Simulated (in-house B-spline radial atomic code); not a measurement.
# At²¹⁺: excited configurations

How much energy does it take to promote electrons of At²¹⁺ to other shells? Each configuration is solved by itself and compared with the reference.

Method: non-relativistic Hartree-Fock, average of configuration, point nucleus, basis-set limit. Code: in-house B-spline radial atomic code version 1.

### 1 The system

- element: astatine (Z = 85)
- charge: +21
- electrons: 64
- configuration: [Kr] 4d10 4f14 5s2 5p2
- Hamiltonian: non-relativistic
- nucleus: point

Outer shells as boxes (Hund's rule):

[Kr] 4d10 4f14 5s2 5p2
```
[Kr] core
4d [↑↓][↑↓][↑↓][↑↓][↑↓]
4f [↑↓][↑↓][↑↓][↑↓][↑↓][↑↓][↑↓]
5s [↑↓]
5p [↑ ][↑ ][  ]
```

The boxes draw the filling by Hund's rule, which heavy ions in jj coupling don't follow; these runs average over all states of the configuration.

Settings, as recorded:

```ini
Z = 85
electrons = 64.0
configuration = [Kr] 4d10 4f14 5s2 5p2
hamiltonian = nr
method = hf
spin_polarised = False
```

This reference run was done before. Its total energy is -21102.099437 hartree, and its levels are (the highest eight at most):

| orbital | occupation | energy (eV) | <r> (bohr) |
| --- | --- | --- | --- |
| 3p | 6 | -3871.99 | 0.1778 |
| 3d | 10 | -3393.20 | 0.1549 |
| 4s | 2 | -1355.48 | 0.4020 |
| 4p | 6 | -1236.75 | 0.4039 |
| 4d | 10 | -1019.53 | 0.4036 |
| 4f | 14 | -722.72 | 0.3964 |
| 5s | 2 | -586.07 | 0.8016 |
| 5p | 2 | -542.19 | 0.8259 |

### 2 Run with [Kr] 4d9 4f14 5s2 5p1 7d2

Settings, as recorded:

```ini
Z = 85
electrons = 64.0
configuration = [Kr] 4d9 4f14 5s2 5p1 7d2
hamiltonian = nr
method = hf
spin_polarised = False
```

Main fields of the result record, rounded:

```text
{
  "status": "converged",
  "iterations": 10,
  "energy [hartree]": {"total": -21058.4246008, "kinetic": 21058.4246021, "nuclear": -48776.8861292, "coulomb": 7016.42502684, "exact_exchange": -356.3881006},
  "orbitals [hartree, bohr; first row names the columns]": [
    ["name", "occ", "eps", "<r>"],
    ["1s", 2.0, -3173.7073, 0.0178],
    ["2s", 2.0, -562.74784, 0.074679],
    ["2p", 6.0, -542.8573, 0.063106],
    ["3s", 2.0, -154.13742, 0.18677],
    ["3p", 6.0, -144.57589, 0.17774],
    ["3d", 10.0, -127.01281, 0.15493],
    ["4s", 2.0, -51.725978, 0.4003],
    ["4p", 6.0, -47.330162, 0.40189],
    ["4d", 9.0, -39.434417, 0.40031],
    ["4f", 14.0, -28.512401, 0.39089],
    ["5s", 2.0, -22.717353, 0.78651],
    ["5p", 1.0, -21.151053, 0.80793],
    ["7d", 2.0, -7.1867049, 2.1933]
  ],
  "sum_r [bohr^k]": {"-1": 573.8457, "1": 22.60768, "2": 19.06317},
  "energy_minus_base [hartree]": 43.6748361
}
```

Wall time 0.5 s (1 thread, shared host).

energy_minus_base is the energy less that of the reference run.

### 3 The excitation energies

| net move | configuration | energy above the reference (eV) | largest <r> (bohr) |
| --- | --- | --- | --- |
| 4d, 5p → 2×7d | [Kr] 4d9 4f14 5s2 5p1 7d2 | 1188.45 | 2.19 |

The promotion costs 1188.45 eV. 1 of them lies more than 2 % above the ionisation threshold that Koopmans' theorem gives (542.19 eV), where such states can decay by emitting an electron. Two partly filled shells share a symmetry and can mix in the average, which may lower the energy, for: 4d, 5p → 2×7d. These are averages over configurations, without correlation, not spectroscopic levels.
